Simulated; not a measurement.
**Al3W: candidate structures**

Which of 2 starting structures gives the lowest energy for Al3W? Each is relaxed alike.

Program: an electronic-structure code. Level of theory: DFT PBE, scalar-relativistic, plane waves, PAW. These are calculated values, not measurements.

**1. The system as given**

Symmetry: Pm-3n, No. 223, cubic system. Conventional cell: a = 5.022 Å, b = 5.022 Å, c = 5.022 Å, α = 90.00°, β = 90.00°, γ = 90.00°. Al (site symmetry -4m2) has 2 Al at 2.51 Å and 4 W at 2.81 Å as nearest neighbours. W (site symmetry m-3) has 12 Al at 2.81 Å as nearest neighbours.

Coordinates:

```
CELL_PARAMETERS angstrom
5.02234 0.00000 0.00000
0.00000 5.02234 0.00000
0.00000 0.00000 5.02234
ATOMIC_POSITIONS crystal
Al 0.00000 0.50000 0.25000
Al 0.00000 0.50000 0.75000
Al 0.25000 0.00000 0.50000
Al 0.75000 0.00000 0.50000
Al 0.50000 0.75000 0.00000
Al 0.50000 0.25000 0.00000
W 0.00000 0.00000 0.00000
W 0.50000 0.50000 0.50000
```

This is candidate A: A15 type (Pm-3n, No. 223).

**2. Quick check of gap, pressure and forces (candidate A)**

Input file input.yaml:

```yaml
crystal:
  lattice:
    - [5.0223363843, 0.0, 0.0]
    - [0.0, 5.0223363843, 0.0]
    - [0.0, 0.0, 5.0223363843]
  atoms:
    - { symbol: Al, position: [0.0, 0.5, 0.25] }
    - { symbol: Al, position: [0.0, 0.5, 0.75] }
    - { symbol: Al, position: [0.25, 0.0, 0.5] }
    - { symbol: Al, position: [0.75, 0.0, 0.5] }
    - { symbol: Al, position: [0.5, 0.75, 0.0] }
    - { symbol: Al, position: [0.5, 0.25, 0.0] }
    - { symbol: W, position: [0.0, 0.0, 0.0] }
    - { symbol: W, position: [0.5, 0.5, 0.5] }
basis:
  ecutwfc: 420
kpoints:
  mp_grid: { grid: [4, 4, 4] }
hamiltonian:
  xc: pbe
scf:
  occupations: { method: gaussian, width: 0.1 }
  lower_state_search: "off"
output:
  forces: true
  stress: true
  eigenvalues: true
```

On the command line:

```console
dft run input.yaml --threads 1 --pin off --max-ram 2560MiB --backend cpu --events-out ev --progress --plain --runs-dir out
```

Standard output, shortened:

```text
[...]
SCF converged after 6 iterations
Free energy (F): -23993.615533 eV
[...]
E sigma→0 (E₀):  -23993.589984 eV
Entropy (-TS):   -0.051098 eV (-6.387 meV/atom)
Fermi energy:    11.387107 eV
[...]
--- Forces (eV/Å), atoms counted from 1 ---
  atom   1  Al     0.00000000     0.00000000     0.00000000
  atom   2  Al     0.00000000     0.00000000    -0.00000000
  atom   3  Al     0.00000000    -0.00000000    -0.00000000
  atom   4  Al     0.00000000     0.00000000     0.00000000
  atom   5  Al     0.00000000     0.00000000     0.00000000
  atom   6  Al    -0.00000000     0.00000000     0.00000000
  atom   7  W      0.00000000     0.00000000     0.00000000
  atom   8  W      0.00000000    -0.00000000     0.00000000
[...]
--- Stress (GPa, compression-positive) ---
        0.939305       0.000000       0.000000
        0.000000       0.939305       0.000000
        0.000000       0.000000       0.939305
  P = ⅓ Tr σ = 0.9393 GPa (9.393 kbar)
--- Band table (eV; the first three rows and the last of 10) ---
[...]
```

It took 2.4 s on 1 thread of AMD EPYC 9B14 (Zen 4), shared host; peak memory 0.4 GiB.

Read-out: pressure 0.9 GPa, largest force 0.00 eV/Å, gap on this mesh none (metal). By this gap the next run takes a mesh of 8×8×8.

**3. Relaxing cell and atoms (candidate A)**

input.yaml, as its differences from that of step 2:

```diff
@@ -17,3 +17,3 @@
 kpoints:
-  mp_grid: { grid: [4, 4, 4] }
+  mp_grid: { grid: [8, 8, 8] }
 hamiltonian:
@@ -22,3 +22,2 @@
   occupations: { method: gaussian, width: 0.1 }
-  lower_state_search: "off"
 output:
@@ -27 +26,6 @@
   eigenvalues: true
+relax:
+  adjacent_minimum: "off"
+  f_tol: 0.01
+  max_steps: 80
+  cell: { stress_tol: 0.05 }
```

On the command line:

```console
dft run input.yaml --threads 1 --pin off --max-ram 2560MiB --backend cpu --events-out ev --progress --plain --runs-dir out
```

Standard output:

```text
Warning: RAYON_NUM_THREADS=1 ignored (pool sized by the plan → 1); use --threads N
Engine: dft, x86_64-unknown-linux-gnu
Pseudopotentials: kind: paw
Pseudopotential: Al, paw, valence charge 3, recommended cutoff 420 eV (normal), Al.paw
Pseudopotential: W, paw, valence charge 14, recommended cutoff 420 eV (normal), W.paw
Functional definition: PBE
  parameter kappa = 0.804
  parameter beta = 0.06672455060314922
  exchange = pbe_x(kappa = kappa, mu = beta*pi^2/3)
  correlation = pbe_c(beta = beta)
Crystal: 8 atoms, lattice volume = 126.683 Å³
Basis set: ecut = 420 eV, 2517 PW (Γ), exchange–correlation on 72×72×72 points (8 copies of the dense FFT grid, shifted against one another)
Bands: 31, of which v1, the nominal top of the filled ones, is band 23 counted from 1 (22 counted from 0)
Symmetry: 48 space group operations
Space group: Pm-3n (ITA 223), of the structure as read, at distance tolerance 5.0e-5 Å
k-points: 35 of 512
Non-local potential: Al, projectors of the file, l = 0: 2, l = 1: 2, l = 2: 1
Non-local potential: W, projectors of the file, l = 0: 3, l = 1: 2, l = 2: 2, l = 3: 1
PAW form: soft (Blöchl's): semilocal exchange-correlation on the pseudo side does not see the compensation charge
PAW one-centre angular grid: Al, 110 points (default); XC on 64 Gauss nodes
PAW one-centre angular grid: W, 590 points (default); XC on 64 Gauss nodes
Initial density: superposition of atomic densities (neutral atoms: chi_scale 0, normalization atom), corrected by the library's trained network
Initial wavefunctions: pseudopotential atomic-orbital guess
Functional: x = pbe(κ = 0.804, μ = 0.2195149727645171), c = pbe(β = 0.06672455060314922)
SCF iter   1: F=—  HF=-23993.736269 eV  |F-HF|=—  |Δ(HF+E_count)|=         —  Δρ=7.72e-3  dr2=1.40e-1  ethr=1.77e-3  ⟨swp⟩=6.3  Hψ=5274  notcnv=0  defer=2
preconditioner: auto → Kerker (q_TF=auto, 2.304 Å⁻¹)  [metal: Δε(μ)=0.030 eV  Ē_g=5.803 eV  σ=0.100 eV  W_gap=0.16  n_scr=26 (ndim 8)  ℏωp=18.1 eV  f_vac=0.000  D(μ)=8.99/eV (n_scr^D=92)]
SCF iter   2: F=—  HF=-23993.716845 eV  |F-HF|=—  |Δ(HF+E_count)|=   1.94e-2  Δρ=4.26e-3  dr2=4.01e-2  ethr=3.05e-4  ⟨swp⟩=1.0  Hψ=1365  notcnv=0  defer=6
SCF iter   3: F=—  HF=-23993.710091 eV  |F-HF|=—  |Δ(HF+E_count)|=   6.75e-3  Δρ=5.74e-4  dr2=5.30e-4  ethr=8.73e-5  ⟨swp⟩=2.0  Hψ=1376  notcnv=0  defer=6
SCF iter   4: F=—  HF=-23993.710052 eV  |F-HF|=—  |Δ(HF+E_count)|=   3.94e-5  Δρ=2.18e-4  dr2=1.27e-4  ethr=1.15e-6  ⟨swp⟩=2.1  Hψ=1618  notcnv=0  defer=6
SCF iter   5: F=—  HF=-23993.710030 eV  |F-HF|=—  |Δ(HF+E_count)|=   2.20e-5  Δρ=4.12e-5  dr2=3.90e-6  ethr=2.75e-7  ⟨swp⟩=2.2  Hψ=1377  notcnv=0  defer=6
SCF iter   6: F=—  HF=-23993.710490 eV  |F-HF|=—  |Δ(HF+E_count)|=   4.60e-4  Δρ=5.35e-6  dr2=3.88e-8  ethr=2.17e-10  ⟨swp⟩=8.7  Hψ=5408  notcnv=0
SCF iter   7: F=-23993.710490 eV  HF=-23993.710490 eV  |F-HF|=1.59e-9  |Δ(HF+E_count)|=   6.16e-9  Δρ=1.13e-6  dr2=2.40e-9  ethr=8.43e-11  ⟨swp⟩=2.0  Hψ=3048  notcnv=0
SCF 1 converged in 7 iterations: F = -23993.710490 eV  dr2 = 2.40e-9
relax step   1: F+E_penalty+E_count = -23993.71048980 eV  Δ(F+E_penalty+E_count) = +0.000e0 eV  max|allowed force component| = 3.240e-17 eV/Å  Δτ_max = 0.0000 Å  P = +0.757 GPa  Ω = 126.683 Å³  (7 SCF iters, dr2 threshold 1.00e-7 eV, accepted)
Crystal: 8 atoms, lattice volume = 127.882 Å³
Initial density: handed on by an earlier stage of this run
Initial wavefunctions: those handed on with the density
iter 1 solved again at ethr=2.23e-7 eV; its pass at ethr=3.10e-3 eV (dr2=1.03e-4 eV) is discarded
SCF iter   1: F=—  HF=-23993.710564 eV  |F-HF|=—  |Δ(HF+E_count)|=         —  Δρ=2.74e-4  dr2=9.35e-5  ethr=2.23e-7  ⟨swp⟩=3.7  Hψ=6305  notcnv=0
preconditioner: auto → Kerker (q_TF=auto, 2.301 Å⁻¹)  [metal: Δε(μ)=0.029 eV  Ē_g=5.740 eV  σ=0.100 eV  W_gap=0.16  n_scr=26 (ndim 8)  ℏωp=18.0 eV  f_vac=0.000  D(μ)=9.62/eV (n_scr^D=92)]
SCF iter   2: F=—  HF=-23993.710957 eV  |F-HF|=—  |Δ(HF+E_count)|=   3.94e-4  Δρ=1.81e-4  dr2=4.36e-5  ethr=2.03e-7  ⟨swp⟩=1.0  Hψ=1085  notcnv=0
SCF iter   3: F=—  HF=-23993.710927 eV  |F-HF|=—  |Δ(HF+E_count)|=   3.01e-5  Δρ=3.37e-5  dr2=1.53e-6  ethr=9.48e-8  ⟨swp⟩=1.9  Hψ=1550  notcnv=0
iter 4 did not close the SCF: its close was put off for the readings that it lacked (scf_convergence_deferred on its scf_iter line)
SCF iter   4: F=-23993.710927 eV  HF=-23993.710927 eV  |F-HF|=6.92e-9  |Δ(HF+E_count)|=   7.10e-7  Δρ=3.12e-6  dr2=1.18e-8  ethr=3.33e-9  ⟨swp⟩=2.4  Hψ=1648  notcnv=0
iter 5 did not close the SCF: its close was put off for the readings that it lacked (scf_convergence_deferred on its scf_iter line)
SCF iter   5: F=-23993.710927 eV  HF=-23993.710927 eV  |F-HF|=1.82e-10  |Δ(HF+E_count)|=   4.44e-9  Δρ=4.92e-7  dr2=3.50e-10  ethr=2.58e-11  ⟨swp⟩=2.1  Hψ=1657  notcnv=0
SCF iter   6: F=-23993.710927 eV  HF=-23993.710927 eV  |F-HF|=1.46e-11  |Δ(HF+E_count)|=  1.06e-10  Δρ=9.81e-8  dr2=1.25e-11  ethr=1.00e-12  ⟨swp⟩=1.2  Hψ=2930  notcnv=0
SCF 2 converged in 6 iterations: F = -23993.710927 eV  dr2 = 1.25e-11
relax step   2: F+E_penalty+E_count = -23993.71092664 eV  Δ(F+E_penalty+E_count) = -4.368e-4 eV  max|allowed force component| = 9.946e-17 eV/Å  Δτ_max = 0.0000 Å  P = -0.520 GPa  Ω = 127.882 Å³  energy of the carried Pulay correction = -4.118e-4 eV  (6 SCF iters, dr2 threshold 8.00e-7 eV, accepted)
Crystal: 8 atoms, lattice volume = 127.391 Å³
iter 1 solved again at ethr=3.30e-8 eV; its pass at ethr=3.10e-3 eV (dr2=1.52e-5 eV) is discarded
SCF iter   1: F=—  HF=-23993.711456 eV  |F-HF|=—  |Δ(HF+E_count)|=         —  Δρ=1.12e-4  dr2=1.52e-5  ethr=3.30e-8  ⟨swp⟩=3.7  Hψ=6177  notcnv=0
preconditioner: auto → Kerker (q_TF=auto, 2.302 Å⁻¹)  [metal: Δε(μ)=0.028 eV  Ē_g=5.757 eV  σ=0.100 eV  W_gap=0.15  n_scr=26 (ndim 8)  ℏωp=18.0 eV  f_vac=0.000  D(μ)=9.62/eV (n_scr^D=92)]
SCF iter   2: F=—  HF=-23993.711905 eV  |F-HF|=—  |Δ(HF+E_count)|=   4.49e-4  Δρ=7.36e-5  dr2=7.09e-6  ethr=3.30e-8  ⟨swp⟩=1.0  Hψ=1085  notcnv=0
iter 3 did not close the SCF: its close was put off for the readings that it lacked (scf_convergence_deferred on its scf_iter line)
SCF iter   3: F=-23993.711900 eV  HF=-23993.711900 eV  |F-HF|=1.42e-7  |Δ(HF+E_count)|=   4.88e-6  Δρ=1.44e-5  dr2=2.71e-7  ethr=1.54e-8  ⟨swp⟩=1.9  Hψ=1524  notcnv=0
iter 4 did not close the SCF: its close was put off for the readings that it lacked (scf_convergence_deferred on its scf_iter line)
SCF iter   4: F=-23993.711900 eV  HF=-23993.711900 eV  |F-HF|=1.47e-9  |Δ(HF+E_count)|=   1.18e-7  Δρ=1.43e-6  dr2=2.32e-9  ethr=5.88e-10  ⟨swp⟩=2.1  Hψ=1617  notcnv=0
iter 5 did not close the SCF: its close was put off for the readings that it lacked (scf_convergence_deferred on its scf_iter line)
SCF iter   5: F=-23993.711900 eV  HF=-23993.711900 eV  |F-HF|=3.64e-11  |Δ(HF+E_count)|=   1.35e-9  Δρ=2.24e-7  dr2=7.75e-11  ethr=5.05e-12  ⟨swp⟩=2.2  Hψ=1659  notcnv=0
SCF iter   6: F=-23993.711900 eV  HF=-23993.711900 eV  |F-HF|=3.64e-12  |Δ(HF+E_count)|=  7.28e-12  Δρ=4.13e-8  dr2=2.17e-12  ethr=1.00e-12  ⟨swp⟩=1.1  Hψ=2340  notcnv=0
SCF 3 converged in 6 iterations: F = -23993.711900 eV  dr2 = 2.17e-12
relax step   3: F+E_penalty+E_count = -23993.71190021 eV  Δ(F+E_penalty+E_count) = -9.736e-4 eV  max|allowed force component| = 1.068e-16 eV/Å  Δτ_max = 0.0000 Å  P = -0.004 GPa  Ω = 127.391 Å³  energy of the carried Pulay correction = -2.437e-4 eV  (6 SCF iters, dr2 threshold 6.75e-7 eV, accepted)
Initial wavefunctions: pseudopotential atomic-orbital guess (no wavefunctions were taken with the density)
iter 1 solved again at ethr=3.02e-7 eV; its pass at ethr=3.10e-3 eV (dr2=1.39e-4 eV) is discarded
SCF iter   1: F=—  HF=-23993.711674 eV  |F-HF|=—  |Δ(HF+E_count)|=         —  Δρ=4.66e-5  dr2=7.45e-8  ethr=3.02e-7  ⟨swp⟩=2.8  Hψ=7600  notcnv=0
eigensolver tolerance schedule: the retry pair's looser diagonalisation over-reported the residual by 1866.35 of it (diagonalisation noise at 0.22 of the residual, at the tolerance the schedule requests for it); recorded, not acted on — ethr = c·dr2/N_el stays at c = 1.0e-1
SCF iter   2: F=—  HF=-23993.712136 eV  |F-HF|=—  |Δ(HF+E_count)|=   4.63e-4  Δρ=2.36e-5  dr2=1.83e-8  ethr=1.62e-10  ⟨swp⟩=3.0  Hψ=2169  notcnv=0
SCF iter   3: F=—  HF=-23993.712138 eV  |F-HF|=—  |Δ(HF+E_count)|=   1.42e-6  Δρ=3.31e-6  dr2=3.70e-10  ethr=3.99e-11  ⟨swp⟩=1.0  Hψ=1085  notcnv=0
iter 4 did not close the SCF: its close was put off for the readings that it lacked (scf_convergence_deferred on its scf_iter line)
SCF iter   4: F=-23993.712138 eV  HF=-23993.712138 eV  |F-HF|=3.64e-11  |Δ(HF+E_count)|=   2.81e-8  Δρ=1.82e-7  dr2=1.15e-11  ethr=1.00e-12  ⟨swp⟩=2.2  Hψ=1500  notcnv=0
iter 5 did not close the SCF: its close was put off for the readings that it lacked (scf_convergence_deferred on its scf_iter line)
SCF iter   5: F=-23993.712138 eV  HF=-23993.712138 eV  |F-HF|=7.28e-12  |Δ(HF+E_count)|=  2.91e-11  Δρ=5.40e-8  dr2=1.82e-12  ethr=1.00e-12  ⟨swp⟩=1.0  Hψ=1085  notcnv=0
iter 6 did not close the SCF: its close was put off for the readings that it lacked (scf_convergence_deferred on its scf_iter line)
SCF iter   6: F=-23993.712138 eV  HF=-23993.712138 eV  |F-HF|=1.09e-11  |Δ(HF+E_count)|=  7.28e-12  Δρ=1.19e-8  dr2=1.35e-13  ethr=1.00e-12  ⟨swp⟩=1.0  Hψ=1085  notcnv=0
iter 7 did not close the SCF: its close was put off for the readings that it lacked (scf_convergence_deferred on its scf_iter line)
SCF iter   7: F=-23993.712138 eV  HF=-23993.712138 eV  |F-HF|=1.09e-11  |Δ(HF+E_count)|=  3.64e-12  Δρ=4.06e-9  dr2=1.57e-14  ethr=1.00e-12  ⟨swp⟩=1.0  Hψ=1085  notcnv=0
SCF iter   8: F=-23993.712138 eV  HF=-23993.712138 eV  |F-HF|=0.00e0  |Δ(HF+E_count)|=  3.64e-12  Δρ=1.32e-9  dr2=1.55e-15  ethr=1.00e-12  ⟨swp⟩=1.1  Hψ=2330  notcnv=0
SCF 4 converged in 8 iterations: F = -23993.712138 eV  dr2 = 1.55e-15
relax step   4: F+E_penalty+E_count = -23993.71213765 eV  Δ(F+E_penalty+E_count) = -2.374e-4 eV  max|allowed force component| = 1.018e-16 eV/Å  Δτ_max = 0.0000 Å  P = -0.002 GPa  Ω = 127.391 Å³  stress off target by 1.81e-3 GPa  SCF on the basis re-selected at this cell (its energy is not comparable with the rows above)  (8 SCF iters)
basis re-selected at this cell: Δ(F+E_penalty+E_count) = -2.374e-4 eV, ΔP = +0.003 GPa vs the last step (what re-selecting the basis moved, of the pressure what is left beyond the Pulay correction that the steps carried, after the strain that the cell walked since its last selection, with what the two solves' SCF thresholds leave and, on support functions, any second-order correction that the steps lacked; it is no measure of the basis error at this ecutwfc). This SCF's stress stands 1.81e-3 GPa from its target on what of the cell is left free (relax.cell.stress_tol is 5.00e-2 GPa) and its largest allowed force component is 1.02e-16 eV/Å (relax.f_tol is 1.00e-2 eV/Å): within both
SCF converged after 8 iterations
Free energy (F): -23993.712138 eV
Harris-Foulkes:  -23993.712138 eV  (|F-HF|=0.00e0)
Internal energy: -23993.664053 eV  (E = F + TS)
E sigma→0 (E₀):  -23993.688095 eV
Entropy (-TS):   -0.048085 eV (-6.011 meV/atom)
Fermi energy:    11.327542 eV
--- Per-component energies (eV) ---
  E_band       = -330.366216
  E_kinetic    = 1039.191791
  E_local      = -2397.255075  (includes V_loc(G=0)·N_el)
  E_nonlocal   = 66.799244
  E_hartree    = 942.832474
  E_xc         = -772.197980
  E_vxc        = -651.308855  (∫ρ·V_xc dr)
  E_paw        = -19930.630905  (= ΣΔE_a)
  E_vpaw       = -273.458137  (= ΣTr[D̂ρ^β])
  E_aug_tail   = -0.000131  (compensation charges beyond the density's cutoff)
  E_ewald      = -2942.403471
  E_smearing   = -0.048085  (= −TS)
  E_closure    = 0.000000  (closes the sum)
  Σ components = -23993.712138   (vs F -23993.712138, Δ=0.00e0)
--- Forces (eV/Å), atoms counted from 1 ---
  atom   1  Al    -0.00000000     0.00000000     0.00000000
  atom   2  Al     0.00000000    -0.00000000    -0.00000000
  atom   3  Al    -0.00000000    -0.00000000     0.00000000
  atom   4  Al    -0.00000000     0.00000000    -0.00000000
  atom   5  Al     0.00000000    -0.00000000     0.00000000
  atom   6  Al    -0.00000000     0.00000000    -0.00000000
  atom   7  W      0.00000000     0.00000000     0.00000000
  atom   8  W      0.00000000    -0.00000000     0.00000000
  max |Σ_I F_I| component: 4.84e-17 eV/Å
--- Stress (GPa, compression-positive) ---
       -0.001808       0.000000       0.000000
        0.000000      -0.001808      -0.000000
        0.000000      -0.000000      -0.001808
  P = ⅓ Tr σ = -0.0018 GPa (-0.018 kbar)
--- Band table (eV; the first three rows and the last of 35) ---
  k-point 0: bands = ["-62.1178", "-62.1176", "-26.3904", "-26.3904", "-26.3904", "-26.3837", "-26.3837", "-26.3837", "0.8177", "5.0779", "5.0779", "7.2936", "7.2936", "7.2936", "7.8632", "8.7750", "8.7750", "8.8625", "8.8625", "8.8625", "11.1123", "11.1123", "11.1123", "12.3929", "12.3929", "12.3929", "13.5694", "13.5694", "13.5694", "14.4926", "14.4926"]
  k-point 1: bands = ["-62.1178", "-62.1176", "-26.3903", "-26.3901", "-26.3901", "-26.3841", "-26.3839", "-26.3839", "0.9197", "4.8029", "5.1597", "6.9254", "7.3103", "7.3103", "8.4415", "8.6856", "8.7141", "8.7141", "8.8682", "8.9248", "10.9862", "11.1995", "11.1995", "12.5585", "12.6705", "12.6705", "12.7014", "13.4629", "13.4629", "14.4594", "14.5807"]
  k-point 2: bands = ["-62.1178", "-62.1176", "-26.3899", "-26.3894", "-26.3894", "-26.3853", "-26.3846", "-26.3846", "1.2225", "4.0623", "5.4032", "7.0152", "7.3675", "7.3675", "7.7936", "8.3850", "8.3850", "9.1086", "9.1357", "9.6656", "10.6568", "11.0802", "11.4480", "11.4480", "13.1681", "13.1681", "13.2349", "13.3696", "13.3696", "14.4471", "14.5173"]
  k-point 34: bands = ["-62.1177", "-62.1177", "-26.3879", "-26.3879", "-26.3879", "-26.3879", "-26.3879", "-26.3879", "4.9874", "4.9874", "4.9874", "4.9874", "4.9874", "4.9874", "6.1718", "6.1718", "10.1141", "10.1141", "10.1141", "10.1141", "11.3480", "11.3480", "11.3480", "11.3480", "11.3480", "11.3480", "16.3939", "16.3939", "16.3939", "16.3939", "16.3939"]
--- Relaxed structure (3 steps of the walk, 3 accepted, 1 SCFs on fresh bases) ---
  F+E_penalty+E_count = -23993.71213765 eV   max|allowed force component| = 1.018e-16 eV/Å   (the final SCF, on the basis selected at the relaxed cell)
  cell:  # Å, volume = 127.3908 Å³
    - [5.031675829420054, -2.2469182684517753e-34, -4.172848212839011e-34]
    - [-4.172848212839011e-34, 5.031675829420054, 1.6049416203226965e-35]
    - [-4.81482486096809e-34, 1.6049416203226965e-35, 5.031675829420054]
  atoms:
    - { symbol: Al, position: [-1.4080645885555363e-35, 0.5, 0.25] }
    - { symbol: Al, position: [-2.3667468616146248e-35, 0.5, 0.7499999999999999] }
    - { symbol: Al, position: [0.25, -5.112972122981806e-35, 0.5] }
    - { symbol: Al, position: [0.7499999999999999, 7.989018942159112e-37, 0.5] }
    - { symbol: Al, position: [0.5, 0.7499999999999999, 6.191489680173282e-36] }
    - { symbol: Al, position: [0.5, 0.25, -3.3953330504176075e-36] }
    - { symbol: W, position: [5.86194264880922e-35, 2.955937008598857e-35, 4.593685891741467e-36] }
    - { symbol: W, position: [0.5, 0.5, 0.5] }
```

It took 18 s on 1 thread of AMD EPYC 9B14 (Zen 4), shared host; peak memory 0.51 GiB.

Step by step:

```
step  E - E(step 1) (eV/cell)  largest force component (eV/Å)  pressure (GPa)  volume (Å³)
   1                   0.0000                          0.0000            0.76       126.68
   2                  -0.0004                          0.0000           -0.52       127.88
   3                  -0.0014                          0.0000            0.00       127.39
   4                  -0.0016                          0.0000            0.00       127.39
```

Step 1 is the start. Step 4 repeats the geometry before it on a plane-wave basis chosen anew for that cell, so its energy need not be comparable with the rows above.

|  | before | after | change |
| --- | --- | --- | --- |
| a (Å) | 5.022 | 5.032 | +0.2 % |
| b (Å) | 5.022 | 5.032 | +0.2 % |
| c (Å) | 5.022 | 5.032 | +0.2 % |
| volume (Å³/atom) | 15.84 | 15.92 | +0.6 % |
| shortest distance (Å) | 2.511 | 2.516 | +0.2 % |
| space group (0.01 Å) | Pm-3n | Pm-3n | same |

Forces and stress were held to the start's 48 operations: a distortion of lower symmetry was not tested.

**4. Variant: hubbard.sites [{species: W, l: d, u_eff: 3.0}], hubbard.double_counting amf, n_extra_bands 4**

input.yaml, as its differences from that of step 3:

```diff
@@ -20,8 +20,10 @@
   xc: pbe
+  hubbard: { sites: [{ species: W, l: d, u_eff: 3.0 }], double_counting: amf }
 scf:
   occupations: { method: gaussian, width: 0.1 }
+  n_extra_bands: 4
 output:
   forces: true
+  eigenvalues: true
   stress: true
-  eigenvalues: true
 relax:
```

On the command line:

```console
dft run input.yaml --threads 1 --pin off --max-ram 2560MiB --backend cpu --events-out ev --progress --plain --runs-dir out
```

Standard output, shortened:

```text
Warning: RAYON_NUM_THREADS=1 ignored (pool sized by the plan → 1); use --threads N
Al: projections on atomic orbitals take those of the free atom [Ne] 3s2 3p1, of charge +0.00 (hamiltonian.pseudopotentials.projection_atoms); the dataset's partial waves leave at most 3.3e-8 of an orbital's norm unspanned inside its sphere
[...]
    - { symbol: Al, position: [1.675821551538836e-36, 0.5, 0.25] }
    - { symbol: Al, position: [1.6758215515388366e-36, 0.5, 0.7499999999999999] }
    - { symbol: Al, position: [0.25, 3.023344355923324e-35, 0.5] }
    - { symbol: Al, position: [0.7499999999999999, 5.959308817166784e-35, 0.5] }
    - { symbol: Al, position: [0.5, 0.7499999999999999, 3.994509471079538e-37] }
    - { symbol: Al, position: [0.5, 0.25, -5.991764206619305e-36] }
    - { symbol: W, position: [9.465115020143934e-36, -7.514670942468377e-36, 8.388469889267026e-36] }
    - { symbol: W, position: [0.5, 0.5, 0.5] }
```

It took 22 s on 1 thread of AMD EPYC 9B14 (Zen 4), shared host; peak memory 0.59 GiB.

```tsv
run	ending	energy change	pressure (GPa)	gap (eV)	force (eV/Å)	cycles	time
step 3	converged	0	0.0	0.00	0.00	-	18 s
variant	converged	-4.7 meV/atom (U changed: no physical gain or loss)	0.0	0.00	0.00	-	22 s
```

Changing the Hubbard U and band count moves the energy by -4.7 meV/atom. The U term adds an energy of its own, so the shift says nothing about which run is better.

**5. Candidate B: Cu3Au (L1_2) type (Pm-3m, No. 221)**

The structure is cubic, space group Pm-3m (No. 221). The conventional cell has a = 3.909 Å, b = 3.909 Å, c = 3.909 Å, α = 90.00°, β = 90.00°, γ = 90.00°. Al (site symmetry 4/mmm) is surrounded by 8 Al at 2.76 Å and 4 W at 2.76 Å. W (site symmetry m-3m) is surrounded by 12 Al at 2.76 Å.

```xyz
4
Lattice="3.9091 0.0000 0.0000 0.0000 3.9091 0.0000 0.0000 0.0000 3.9091" Properties=species:S:1:pos:R:3 pbc="T T T"
Al    0.0000    1.9545    1.9545
Al    1.9545    0.0000    1.9545
Al    1.9545    1.9545    0.0000
W     0.0000    0.0000    0.0000
```

(Part 1 of 3 ends here.)
